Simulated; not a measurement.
**Be4B: a trial structure relaxed**

Aim: relax Be4B from this start, random cell without symmetry, and see where it ends.

Method: DFT PBE, scalar-relativistic, plane waves, PAW.

## 1. The system as given

The structure is triclinic, space group P1 (No. 1). Conventional cell: a = 2.795 Å, b = 3.768 Å, c = 4.878 Å, α = 69.04°, β = 76.35°, γ = 86.52°. Be (site symmetry 1) has 1 Be at 1.89 Å as nearest neighbours. Around Be (site symmetry 1) lie 2 Be at 1.31 to 1.53 Å and 1 B at 1.46 Å. Around Be (site symmetry 1) lie 1 B at 1.26 Å. Be (site symmetry 1) has 1 Be at 1.31 Å as nearest neighbours. B (site symmetry 1) is surrounded by 2 Be at 1.26 to 1.46 Å.

As a file:

```cif
data_structure
_symmetry_space_group_name_H-M 'P 1'
_symmetry_Int_Tables_number 1
_cell_length_a 3.7685
_cell_length_b 5.0172
_cell_length_c 2.7953
_cell_angle_alpha 109.127
_cell_angle_beta 86.516
_cell_angle_gamma 71.699
_cell_volume 46.61
loop_
_atom_site_label
_atom_site_type_symbol
_atom_site_fract_x
_atom_site_fract_y
_atom_site_fract_z
_atom_site_occupancy
Be1 Be 0.62640 0.60714 0.51877 1
Be2 Be 0.14650 0.13274 0.03463 1
Be3 Be 0.55796 0.97244 0.06518 1
Be4 Be 0.32201 0.22541 0.73753 1
B1 B 0.88925 0.97529 0.08983 1
```

## 2. Coarse relaxation

File input.yaml:

```yaml
crystal:
  lattice:
    - [3.7684578013, 0.0, 0.0]
    - [1.5754391326, 4.7633842841, 0.0]
    - [0.1698860387, -1.0209204779, 2.5966605402]
  atoms:
    - { symbol: Be, position: [0.6264005566, 0.6071372729, 0.5187670589] }
    - { symbol: Be, position: [0.146497738, 0.1327415118, 0.0346340511] }
    - { symbol: Be, position: [0.5579580937, 0.9724404591, 0.0651847068] }
    - { symbol: Be, position: [0.322007052, 0.2254143261, 0.7375297251] }
    - { symbol: B, position: [0.8892534898, 0.9752905096, 0.0898301613] }
basis:
  ecutwfc: 420
kpoints:
  mp_grid: { grid: [6, 4, 6] }
hamiltonian:
  xc: pbe
scf:
  occupations: { method: gaussian, width: 0.1 }
  lower_state_search: "off"
output:
  forces: true
  stress: true
  eigenvalues: true
relax:
  adjacent_minimum: "off"
  f_tol: 0.04
  max_steps: 70
  cell: { stress_tol: 0.4 }
```

On the command line:

```bash
> dft run input.yaml --threads 1 --pin off --max-ram 2560MiB --backend cpu --events-out ev --progress --plain --runs-dir out
```

The program printed:

```text
Warning: RAYON_NUM_THREADS=1 ignored (pool sized by the plan → 1); use --threads N
Engine: dft, aarch64-unknown-linux-gnu
Pseudopotentials: kind: paw
Pseudopotential: Be, paw, valence charge 2, recommended cutoff 420 eV (normal), Be.paw
Pseudopotential: B, paw, valence charge 3, recommended cutoff 420 eV (normal), B.paw
Functional definition: PBE
  parameter kappa = 0.804
  parameter beta = 0.06672455060314922
  exchange = pbe_x(kappa = kappa, mu = beta*pi^2/3)
  correlation = pbe_c(beta = beta)
Crystal: 5 atoms, lattice volume = 46.612 Å³
Basis set: ecut = 420 eV, 913 PW (Γ), exchange–correlation on 54×72×40 points (8 copies of the dense FFT grid, shifted against one another)
Bands: 11, of which v1, the nominal top of the filled ones, is band 6 counted from 1 (5 counted from 0)
Symmetry: 1 space group operations
Space group: P1 (ITA 1), of the structure as read, at distance tolerance 3.6e-5 Å
k-points: 76 of 144 (time reversal used)
Non-local potential: Be, projectors of the file, l = 0: 2, l = 1: 2, l = 2: 1
Non-local potential: B, projectors of the file, l = 0: 2, l = 1: 2, l = 2: 1
PAW form: soft (Blöchl's): semilocal exchange-correlation on the pseudo side does not see the compensation charge
PAW one-centre angular grid: Be, 110 points (default); XC on 64 Gauss nodes
PAW one-centre angular grid: B, 110 points (default); XC on 64 Gauss nodes
Initial density: superposition of atomic densities (neutral atoms: chi_scale 0, normalization atom), corrected by the library's trained network
Initial wavefunctions: pseudopotential atomic-orbital guess
Functional: x = pbe(κ = 0.804, μ = 0.2195149727645171), c = pbe(β = 0.06672455060314922)
SCF iter   1: F=—  HF=-509.962798 eV  |F-HF|=—  |Δ(HF+E_count)|=         —  Δρ=1.23e-2  dr2=5.87e-2  ethr=1.77e-3  ⟨swp⟩=6.0  Hψ=6695  notcnv=0
preconditioner: auto → none  [metal: Δε(μ)=0.019 eV  Ē_g=7.884 eV  σ=0.100 eV  W_gap=0.11  n_scr=6 (ndim 8)  ℏωp=18.0 eV  f_vac=0.000  D(μ)=1.24/eV (n_scr^D=6)  sad-step TF]
SCF iter   2: F=—  HF=-509.952886 eV  |F-HF|=—  |Δ(HF+E_count)|=   9.91e-3  Δρ=7.03e-3  dr2=2.09e-2  ethr=5.34e-4  ⟨swp⟩=1.0  Hψ=1445  notcnv=0
SCF iter   3: F=—  HF=-509.950817 eV  |F-HF|=—  |Δ(HF+E_count)|=   2.07e-3  Δρ=1.87e-3  dr2=3.90e-3  ethr=1.90e-4  ⟨swp⟩=2.8  Hψ=1163  notcnv=0
SCF iter   4: F=—  HF=-509.949799 eV  |F-HF|=—  |Δ(HF+E_count)|=   1.02e-3  Δρ=4.59e-4  dr2=8.74e-5  ethr=3.55e-5  ⟨swp⟩=2.1  Hψ=1083  notcnv=0
SCF iter   5: F=—  HF=-509.949820 eV  |F-HF|=—  |Δ(HF+E_count)|=   2.07e-5  Δρ=2.10e-4  dr2=3.44e-5  ethr=7.94e-7  ⟨swp⟩=2.4  Hψ=1144  notcnv=0  defer=6
SCF iter   6: F=—  HF=-509.949811 eV  |F-HF|=—  |Δ(HF+E_count)|=   8.60e-6  Δρ=7.05e-5  dr2=3.75e-6  ethr=3.13e-7  ⟨swp⟩=1.9  Hψ=1031  notcnv=0  defer=7
SCF iter   7: F=—  HF=-509.949810 eV  |F-HF|=—  |Δ(HF+E_count)|=   9.13e-7  Δρ=1.34e-5  dr2=1.81e-7  ethr=3.41e-8  ⟨swp⟩=2.1  Hψ=1092  notcnv=0  defer=7
SCF iter   8: F=-509.949810 eV  HF=-509.949810 eV  |F-HF|=9.87e-10  |Δ(HF+E_count)|=   3.76e-8  Δρ=2.03e-6  dr2=2.40e-9  ethr=9.09e-10  ⟨swp⟩=8.0  Hψ=3999  notcnv=0
SCF 1 converged in 8 iterations: F = -509.949810 eV  dr2 = 2.40e-9
relax step   1: F+E_penalty+E_count = -509.94981041 eV  Δ(F+E_penalty+E_count) = +0.000e0 eV  max|allowed force component| = 1.469e1 eV/Å  Δτ_max = 0.0000 Å  P = +71.689 GPa  Ω = 46.612 Å³  (8 SCF iters, dr2 threshold 1.00e-7 eV, accepted)
Crystal: 5 atoms, lattice volume = 49.128 Å³
Basis set: ecut = 420 eV, 959 PW (Γ), exchange–correlation on 54×72×40 points (8 copies of the dense FFT grid, shifted against one another)
Initial density: handed on by an earlier stage of this run
Initial wavefunctions: those handed on with the density
SCF iter   1: F=—  HF=-515.455315 eV  |F-HF|=—  |Δ(HF+E_count)|=         —  Δρ=3.33e-2  dr2=1.19e0  ethr=3.10e-3  ⟨swp⟩=5.9  Hψ=5779  notcnv=0
preconditioner: auto → none  [metal: Δε(μ)=0.014 eV  Ē_g=7.519 eV  σ=0.100 eV  W_gap=0.08  n_scr=6 (ndim 8)  ℏωp=17.6 eV  f_vac=0.000  D(μ)=2.11/eV (n_scr^D=16)]
SCF iter   2: F=—  HF=-515.185646 eV  |F-HF|=—  |Δ(HF+E_count)|=   2.70e-1  Δρ=8.57e-3  dr2=5.05e-2  ethr=3.10e-3  ⟨swp⟩=2.7  Hψ=2058  notcnv=0  defer=84
SCF iter   3: F=—  HF=-515.174612 eV  |F-HF|=—  |Δ(HF+E_count)|=   1.10e-2  Δρ=3.83e-3  dr2=6.04e-3  ethr=4.59e-4  ⟨swp⟩=2.7  Hψ=1197  notcnv=0  defer=84
SCF iter   4: F=—  HF=-515.174640 eV  |F-HF|=—  |Δ(HF+E_count)|=   2.76e-5  Δρ=1.88e-3  dr2=1.87e-3  ethr=5.49e-5  ⟨swp⟩=1.0  Hψ=752  notcnv=0  defer=84
SCF iter   5: F=—  HF=-515.174489 eV  |F-HF|=—  |Δ(HF+E_count)|=   1.51e-4  Δρ=5.09e-4  dr2=1.60e-4  ethr=1.70e-5  ⟨swp⟩=2.0  Hψ=1084  notcnv=0  defer=84
SCF iter   6: F=—  HF=-515.174442 eV  |F-HF|=—  |Δ(HF+E_count)|=   4.77e-5  Δρ=8.77e-5  dr2=3.59e-6  ethr=1.46e-6  ⟨swp⟩=2.0  Hψ=1198  notcnv=0  defer=84
SCF iter   7: F=-515.174443 eV  HF=-515.174443 eV  |F-HF|=2.89e-8  |Δ(HF+E_count)|=   1.17e-6  Δρ=1.51e-5  dr2=7.92e-8  ethr=4.55e-9  ⟨swp⟩=8.7  Hψ=4405  notcnv=0
SCF 2 converged in 7 iterations: F = -515.174443 eV  dr2 = 7.92e-8
relax step   2: F+E_penalty+E_count = -515.17444275 eV  Δ(F+E_penalty+E_count) = -5.225e0 eV  max|allowed force component| = 6.412e0 eV/Å  Δτ_max = 0.1052 Å  P = +42.673 GPa  Ω = 49.128 Å³  energy of the carried Pulay correction = -1.083e-3 eV  (7 SCF iters, dr2 threshold 5.00e-7 eV, accepted)
Crystal: 5 atoms, lattice volume = 51.688 Å³
Basis set: ecut = 420 eV, 1015 PW (Γ), exchange–correlation on 54×72×40 points (8 copies of the dense FFT grid, shifted against one another)
SCF iter   1: F=—  HF=-519.823711 eV  |F-HF|=—  |Δ(HF+E_count)|=         —  Δρ=4.11e-2  dr2=2.31e0  ethr=3.10e-3  ⟨swp⟩=5.5  Hψ=5798  notcnv=0
preconditioner: auto → none  [metal: Δε(μ)=0.027 eV  Ē_g=7.307 eV  σ=0.100 eV  W_gap=0.15  n_scr=6 (ndim 8)  ℏωp=17.1 eV  f_vac=0.000  D(μ)=1.74/eV (n_scr^D=10)]
SCF iter   2: F=—  HF=-519.237822 eV  |F-HF|=—  |Δ(HF+E_count)|=   5.86e-1  Δρ=9.83e-3  dr2=8.94e-2  ethr=3.10e-3  ⟨swp⟩=2.4  Hψ=2125  notcnv=0  defer=78
SCF iter   3: F=—  HF=-519.216427 eV  |F-HF|=—  |Δ(HF+E_count)|=   2.14e-2  Δρ=4.76e-3  dr2=7.83e-3  ethr=8.13e-4  ⟨swp⟩=2.5  Hψ=1492  notcnv=0  defer=80
SCF iter   4: F=—  HF=-519.216220 eV  |F-HF|=—  |Δ(HF+E_count)|=   2.07e-4  Δρ=1.18e-3  dr2=5.85e-4  ethr=7.12e-5  ⟨swp⟩=2.0  Hψ=1166  notcnv=0  defer=80
SCF iter   5: F=—  HF=-519.216232 eV  |F-HF|=—  |Δ(HF+E_count)|=   1.14e-5  Δρ=3.27e-4  dr2=6.43e-5  ethr=5.32e-6  ⟨swp⟩=2.6  Hψ=1194  notcnv=0  defer=80
SCF iter   6: F=—  HF=-519.216310 eV  |F-HF|=—  |Δ(HF+E_count)|=   7.83e-5  Δρ=7.41e-5  dr2=1.94e-6  ethr=5.84e-7  ⟨swp⟩=2.3  Hψ=1147  notcnv=0  defer=80
SCF iter   7: F=-519.216311 eV  HF=-519.216311 eV  |F-HF|=9.52e-9  |Δ(HF+E_count)|=   8.26e-7  Δρ=1.87e-5  dr2=1.64e-7  ethr=4.55e-9  ⟨swp⟩=8.2  Hψ=4263  notcnv=0
SCF 3 converged in 7 iterations: F = -519.216311 eV  dr2 = 1.64e-7
relax step   3: F+E_penalty+E_count = -519.21631065 eV  Δ(F+E_penalty+E_count) = -4.042e0 eV  max|allowed force component| = 3.096e0 eV/Å  Δτ_max = 0.1948 Å  P = +15.033 GPa  Ω = 51.688 Å³  energy of the carried Pulay correction = -2.128e-3 eV  (7 SCF iters, dr2 threshold 5.00e-7 eV, accepted)
[... from here on, the SCF cycles and remarks between the steps are left out ...]
relax step   4: F+E_penalty+E_count = -521.13870567 eV  Δ(F+E_penalty+E_count) = -1.922e0 eV  max|allowed force component| = 1.735e0 eV/Å  Δτ_max = 0.1948 Å  P = +0.976 GPa  Ω = 51.890 Å³  energy of the carried Pulay correction = -2.208e-3 eV  (6 SCF iters, dr2 threshold 5.00e-7 eV, accepted)
relax step   5: F+E_penalty+E_count = -522.34398986 eV  Δ(F+E_penalty+E_count) = -1.205e0 eV  max|allowed force component| = 1.302e0 eV/Å  Δτ_max = 0.1610 Å  P = -5.898 GPa  Ω = 50.465 Å³  energy of the carried Pulay correction = -1.635e-3 eV  (7 SCF iters, dr2 threshold 5.00e-7 eV, accepted)
relax step   6: F+E_penalty+E_count = -523.66536820 eV  Δ(F+E_penalty+E_count) = -1.321e0 eV  max|allowed force component| = 1.187e0 eV/Å  Δτ_max = 0.1725 Å  P = -9.590 GPa  Ω = 47.539 Å³  energy of the carried Pulay correction = -4.057e-4 eV  (7 SCF iters, dr2 threshold 5.00e-7 eV, accepted)
relax step   7: F+E_penalty+E_count = -524.63830201 eV  Δ(F+E_penalty+E_count) = -9.729e-1 eV  max|allowed force component| = 9.887e-1 eV/Å  Δτ_max = 0.1862 Å  P = -7.695 GPa  Ω = 44.384 Å³  energy of the carried Pulay correction = +1.009e-3 eV  (7 SCF iters, dr2 threshold 5.00e-7 eV, accepted)
relax step   8: F+E_penalty+E_count = -525.21027656 eV  Δ(F+E_penalty+E_count) = -5.720e-1 eV  max|allowed force component| = 7.073e-1 eV/Å  Δτ_max = 0.1557 Å  P = -3.316 GPa  Ω = 41.630 Å³  energy of the carried Pulay correction = +2.326e-3 eV  (7 SCF iters, dr2 threshold 5.00e-7 eV, accepted)
relax step   9: F+E_penalty+E_count = -525.58830615 eV  Δ(F+E_penalty+E_count) = -3.780e-1 eV  max|allowed force component| = 3.311e-1 eV/Å  Δτ_max = 0.1850 Å  P = -0.383 GPa  Ω = 39.776 Å³  energy of the carried Pulay correction = +3.260e-3 eV  (7 SCF iters, dr2 threshold 5.00e-7 eV, accepted)
relax step  10: F+E_penalty+E_count = -525.65547920 eV  Δ(F+E_penalty+E_count) = -6.717e-2 eV  max|allowed force component| = 2.776e-1 eV/Å  Δτ_max = 0.2000 Å  P = +0.259 GPa  Ω = 39.809 Å³  energy of the carried Pulay correction = +3.243e-3 eV  (7 SCF iters, dr2 threshold 5.00e-7 eV, accepted)
relax step  11: F+E_penalty+E_count = -525.70153791 eV  Δ(F+E_penalty+E_count) = -4.606e-2 eV  max|allowed force component| = 1.897e-1 eV/Å  Δτ_max = 0.0519 Å  P = -0.924 GPa  Ω = 39.709 Å³  energy of the carried Pulay correction = +3.294e-3 eV  (6 SCF iters, dr2 threshold 5.00e-7 eV, accepted)
relax step  12: F+E_penalty+E_count = -525.78264082 eV  Δ(F+E_penalty+E_count) = -8.110e-2 eV  max|allowed force component| = 1.313e-1 eV/Å  Δτ_max = 0.2000 Å  P = -0.261 GPa  Ω = 39.261 Å³  energy of the carried Pulay correction = +3.527e-3 eV  (7 SCF iters, dr2 threshold 5.00e-7 eV, accepted)
relax step  13: F+E_penalty+E_count = -525.74554645 eV  Δ(F+E_penalty+E_count) = +3.709e-2 eV  max|allowed force component| = 7.301e-1 eV/Å  Δτ_max = 0.1971 Å  P = +3.350 GPa  Ω = 38.414 Å³  energy of the carried Pulay correction = +3.972e-3 eV  (7 SCF iters, dr2 threshold 5.00e-7 eV, rejected (line search))
relax step  14: F+E_penalty+E_count = -525.82330696 eV  Δ(F+E_penalty+E_count) = -4.067e-2 eV  max|allowed force component| = 1.401e-1 eV/Å  Δτ_max = 0.0830 Å  P = -0.317 GPa  Ω = 39.176 Å³  energy of the carried Pulay correction = +3.571e-3 eV  (8 SCF iters, accepted)
relax step  15: F+E_penalty+E_count = -525.84991752 eV  Δ(F+E_penalty+E_count) = -2.661e-2 eV  max|allowed force component| = 1.391e-1 eV/Å  Δτ_max = 0.0973 Å  P = +0.382 GPa  Ω = 38.843 Å³  energy of the carried Pulay correction = +3.746e-3 eV  (6 SCF iters, dr2 threshold 5.00e-7 eV, accepted)
relax step  16: F+E_penalty+E_count = -525.89152936 eV  Δ(F+E_penalty+E_count) = -4.161e-2 eV  max|allowed force component| = 2.247e-1 eV/Å  Δτ_max = 0.1500 Å  P = -0.687 GPa  Ω = 38.879 Å³  energy of the carried Pulay correction = +3.727e-3 eV  (7 SCF iters, dr2 threshold 5.00e-7 eV, accepted)
relax step  17: F+E_penalty+E_count = -525.89993420 eV  Δ(F+E_penalty+E_count) = -8.405e-3 eV  max|allowed force component| = 3.546e-1 eV/Å  Δτ_max = 0.1945 Å  P = -0.022 GPa  Ω = 38.648 Å³  energy of the carried Pulay correction = +3.849e-3 eV  (7 SCF iters, dr2 threshold 5.00e-7 eV, accepted)
relax step  18: F+E_penalty+E_count = -525.97454846 eV  Δ(F+E_penalty+E_count) = -7.461e-2 eV  max|allowed force component| = 1.837e-1 eV/Å  Δτ_max = 0.1412 Å  P = -0.764 GPa  Ω = 39.083 Å³  energy of the carried Pulay correction = +3.620e-3 eV  (7 SCF iters, dr2 threshold 5.00e-7 eV, accepted)
relax step  19: F+E_penalty+E_count = -525.98024378 eV  Δ(F+E_penalty+E_count) = -5.695e-3 eV  max|allowed force component| = 2.001e-1 eV/Å  Δτ_max = 0.0603 Å  P = -0.112 GPa  Ω = 39.103 Å³  energy of the carried Pulay correction = +3.609e-3 eV  (6 SCF iters, dr2 threshold 5.00e-7 eV, accepted)
relax step  20: F+E_penalty+E_count = -525.81981669 eV  Δ(F+E_penalty+E_count) = +1.604e-1 eV  max|allowed force component| = 1.091e0 eV/Å  Δτ_max = 0.1343 Å  P = +1.788 GPa  Ω = 38.280 Å³  energy of the carried Pulay correction = +4.044e-3 eV  (6 SCF iters, dr2 threshold 5.00e-7 eV, rejected (line search))
relax step  21: F+E_penalty+E_count = -525.99317477 eV  Δ(F+E_penalty+E_count) = -1.293e-2 eV  max|allowed force component| = 6.732e-2 eV/Å  Δτ_max = 0.0449 Å  P = -0.233 GPa  Ω = 38.877 Å³  energy of the carried Pulay correction = +3.728e-3 eV  (8 SCF iters, accepted)
relax step  22: F+E_penalty+E_count = -525.99152593 eV  Δ(F+E_penalty+E_count) = +1.649e-3 eV  max|allowed force component| = 1.358e-1 eV/Å  Δτ_max = 0.0266 Å  P = -0.449 GPa  Ω = 38.928 Å³  energy of the carried Pulay correction = +3.701e-3 eV  (6 SCF iters, dr2 threshold 5.00e-7 eV, rejected (line search))
relax step  23: F+E_penalty+E_count = -525.99451341 eV  Δ(F+E_penalty+E_count) = -1.339e-3 eV  max|allowed force component| = 2.737e-2 eV/Å  Δτ_max = 0.0071 Å  P = -0.072 GPa  Ω = 38.805 Å³  energy of the carried Pulay correction = +3.766e-3 eV  (8 SCF iters, accepted)
Basis set: ecut = 420 eV, 757 PW (Γ), exchange–correlation on 54×72×32 points (8 copies of the dense FFT grid, shifted against one another)
Initial wavefunctions: pseudopotential atomic-orbital guess (no wavefunctions were taken with the density)
iter 1 solved again at ethr=2.78e-8 eV; its pass at ethr=3.10e-3 eV (dr2=3.06e-6 eV) is discarded
SCF iter   1: F=—  HF=-525.995044 eV  |F-HF|=—  |Δ(HF+E_count)|=         —  Δρ=1.71e-4  dr2=1.07e-6  ethr=2.78e-8  ⟨swp⟩=3.3  Hψ=7947  notcnv=0
preconditioner: auto → none  [insulator: Δε(μ)=0.109 eV  Ē_g=10.254 eV  σ=0.100 eV  W_gap=0.54  n_scr=6 (ndim 8)  ℏωp=19.8 eV  f_vac=0.000  D(μ)=0.48/eV (n_scr^D=2)  ε∞_Penn≈4.7]
SCF iter   2: F=—  HF=-525.995048 eV  |F-HF|=—  |Δ(HF+E_count)|=   4.39e-6  Δρ=8.71e-5  dr2=2.84e-7  ethr=9.77e-9  ⟨swp⟩=2.0  Hψ=1250  notcnv=0
SCF iter   3: F=—  HF=-525.995051 eV  |F-HF|=—  |Δ(HF+E_count)|=   2.31e-6  Δρ=9.64e-6  dr2=9.90e-8  ethr=2.58e-9  ⟨swp⟩=2.0  Hψ=1254  notcnv=0
SCF iter   4: F=-525.995051 eV  HF=-525.995051 eV  |F-HF|=1.56e-10  |Δ(HF+E_count)|=   2.53e-8  Δρ=1.18e-6  dr2=4.92e-10  ethr=2.91e-11  ⟨swp⟩=3.1  Hψ=3116  notcnv=0
SCF 24 converged in 4 iterations: F = -525.995051 eV  dr2 = 4.92e-10
relax step  24: F+E_penalty+E_count = -525.99505051 eV  Δ(F+E_penalty+E_count) = -5.371e-4 eV  max|allowed force component| = 2.774e-2 eV/Å  Δτ_max = 0.0000 Å  P = -0.064 GPa  Ω = 38.805 Å³  stress off target by 1.74e-1 GPa  SCF on the basis re-selected at this cell (its energy is not comparable with the rows above)  (4 SCF iters)
basis re-selected at this cell: Δ(F+E_penalty+E_count) = -5.371e-4 eV, ΔP = +0.008 GPa vs the last step (what re-selecting the basis moved, of the pressure what is left beyond the Pulay correction that the steps carried, after the strain that the cell walked since its last selection, with what the two solves' SCF thresholds leave and, on support functions, any second-order correction that the steps lacked; it is no measure of the basis error at this ecutwfc). The dense FFT grid was sized anew with the basis: this SCF ran on 27×36×16 points, the steps before it on 27×36×20, so part of this shift can come from that change (see relax.cell in the input reference). This SCF's stress stands 1.74e-1 GPa from its target on what of the cell is left free (relax.cell.stress_tol is 4.00e-1 GPa) and its largest allowed force component is 2.77e-2 eV/Å (relax.f_tol is 4.00e-2 eV/Å): within both
SCF converged after 4 iterations
Free energy (F): -525.995051 eV
Harris-Foulkes:  -525.995051 eV  (|F-HF|=1.56e-10)
Internal energy: -525.992645 eV  (E = F + TS)
E sigma→0 (E₀):  -525.993848 eV
Entropy (-TS):   -0.002405 eV (-0.481 meV/atom)
Fermi energy:    8.461023 eV
--- Per-component energies (eV) ---
  E_band       = 32.042043
  E_kinetic    = 131.680924
  E_local      = -18.417351  (includes V_loc(G=0)·N_el)
  E_nonlocal   = 29.751989
  E_hartree    = 9.254613
  E_xc         = -111.048388
  E_vxc        = -121.112918  (∫ρ·V_xc dr)
  E_paw        = -316.895560  (= ΣΔE_a)
  E_vpaw       = -8.369844  (= ΣTr[D̂ρ^β])
  E_aug_tail   = -0.000005  (compensation charges beyond the density's cutoff)
  E_ewald      = -250.318867
  E_smearing   = -0.002405  (= −TS)
  E_closure    = -0.000000  (closes the sum)
  Σ components = -525.995051   (vs F -525.995051, Δ=0.00e0)
--- Forces (eV/Å), atoms counted from 1 ---
  atom   1  Be     0.00503789    -0.00362802    -0.00872062
  atom   2  Be    -0.00153211     0.01492296     0.01696014
  atom   3  Be     0.00153744     0.01248423     0.00274749
  atom   4  Be     0.00858006     0.00396557    -0.00992922
  atom   5  B     -0.01361970    -0.02774148    -0.00105838
  max |Σ_I F_I| component: 3.59e-6 eV/Å
--- Stress (GPa, compression-positive) ---
        0.056976      -0.016024       0.085616
       -0.016024      -0.119542      -0.032840
        0.085616      -0.032839      -0.129345
  P = ⅓ Tr σ = -0.0640 GPa (-0.640 kbar)
--- Band table (eV; the first three rows and the last of 76) ---
  k-point 0: bands = ["-4.2716", "0.9432", "1.6430", "4.0112", "5.5095", "7.2537", "9.8820", "15.3492", "15.3990", "18.2863", "18.6096"]
  k-point 1: bands = ["-3.5685", "0.7120", "3.0854", "4.2008", "6.1097", "7.8293", "10.8432", "12.2090", "14.6676", "15.3823", "16.7942"]
  k-point 2: bands = ["-1.4839", "1.5833", "4.5799", "5.1151", "6.8261", "7.4701", "9.5516", "11.2231", "12.6247", "13.8543", "15.2750"]
  k-point 75: bands = ["1.4376", "2.2595", "3.3686", "4.5262", "5.6736", "7.1901", "10.8221", "11.2373", "12.8964", "13.8228", "15.5476"]
--- Relaxed structure (23 steps of the walk, 20 accepted, 1 SCFs on fresh bases) ---
  F+E_penalty+E_count = -525.99505051 eV   max|allowed force component| = 2.774e-2 eV/Å   (the final SCF, on the basis selected at the relaxed cell)
  cell:  # Å, volume = 38.8051 Å³
    - [3.8523612522320523, -0.04414611718529101, 0.40217288850334987]
    - [1.554714436991369, 4.824509753908313, 0.4435602080461216]
    - [0.46274593738336267, -0.8898230842933376, 2.077146598750362]
  atoms:
    - { symbol: Be, position: [0.8603607291346345, 0.5447605144221823, 0.5942140011573009] }
    - { symbol: Be, position: [-0.09228031929708524, 0.16255728832885058, -0.12042669723300889] }
    - { symbol: Be, position: [0.4383652014061319, 0.9851828933826898, 0.02546854657774139] }
    - { symbol: Be, position: [0.3793277263692445, 0.3960161524428483, 0.7609752941292995] }
    - { symbol: B, position: [0.956343592487076, 0.8245072309234281, 0.18571455856866675] }
```

Run time: 2.5 min. Hardware: 1 thread of Arm Neoverse V1, shared host; peak memory 0.34 GiB.

Relaxation path:

```csv
step,E - E(step 1) (eV/cell),largest force component (eV/Å),pressure (GPa),volume (Å³)
1,0.0000,14.6854,71.69,46.61
2,-5.2246,6.4116,42.67,49.13
3,-9.2665,3.0963,15.03,51.69
4,-11.1889,1.7350,0.98,51.89
5,-12.3942,1.3020,-5.90,50.47
6,-13.7156,1.1870,-9.59,47.54
7,-14.6885,0.9887,-7.70,44.38
8,-15.2605,0.7073,-3.32,41.63
9,-15.6385,0.3311,-0.38,39.78
10,-15.7057,0.2776,0.26,39.81
11,-15.7517,0.1897,-0.92,39.71
12,-15.8328,0.1313,-0.26,39.26
13,-15.7957,0.7301,3.35,38.41
14,-15.8735,0.1401,-0.32,39.18
15,-15.9001,0.1391,0.38,38.84
16,-15.9417,0.2247,-0.69,38.88
17,-15.9501,0.3546,-0.02,38.65
18,-16.0247,0.1837,-0.76,39.08
19,-16.0304,0.2001,-0.11,39.10
20,-15.8700,1.0905,1.79,38.28
21,-16.0434,0.0673,-0.23,38.88
22,-16.0417,0.1358,-0.45,38.93
23,-16.0447,0.0274,-0.07,38.81
24,-16.0452,0.0277,-0.06,38.81
```

Step 1 is the start. Step 24 repeats the geometry before it on a plane-wave basis chosen anew for that cell, so its energy need not be comparable with the rows above. Steps 13, 20, 22 were tried and not accepted.

|  | before | after | change |
| --- | --- | --- | --- |
| a (Å) | 3.768 | 3.874 | +2.8 % |
| b (Å) | 5.017 | 5.088 | +1.4 % |
| c (Å) | 2.795 | 2.307 | -17.5 % |
| α (°) | 109.13 | 103.06 | -5.6 % |
| β (°) | 86.52 | 72.70 | -16.0 % |
| γ (°) | 71.70 | 72.41 | +1.0 % |
| volume (Å³/atom) | 9.32 | 7.76 | -16.7 % |
| shortest distance (Å) | 1.259 | 1.942 | +54.2 % |
| space group (0.01 Å) | P1 | Cm | changed |

(Part 1 of 2 ends here.)
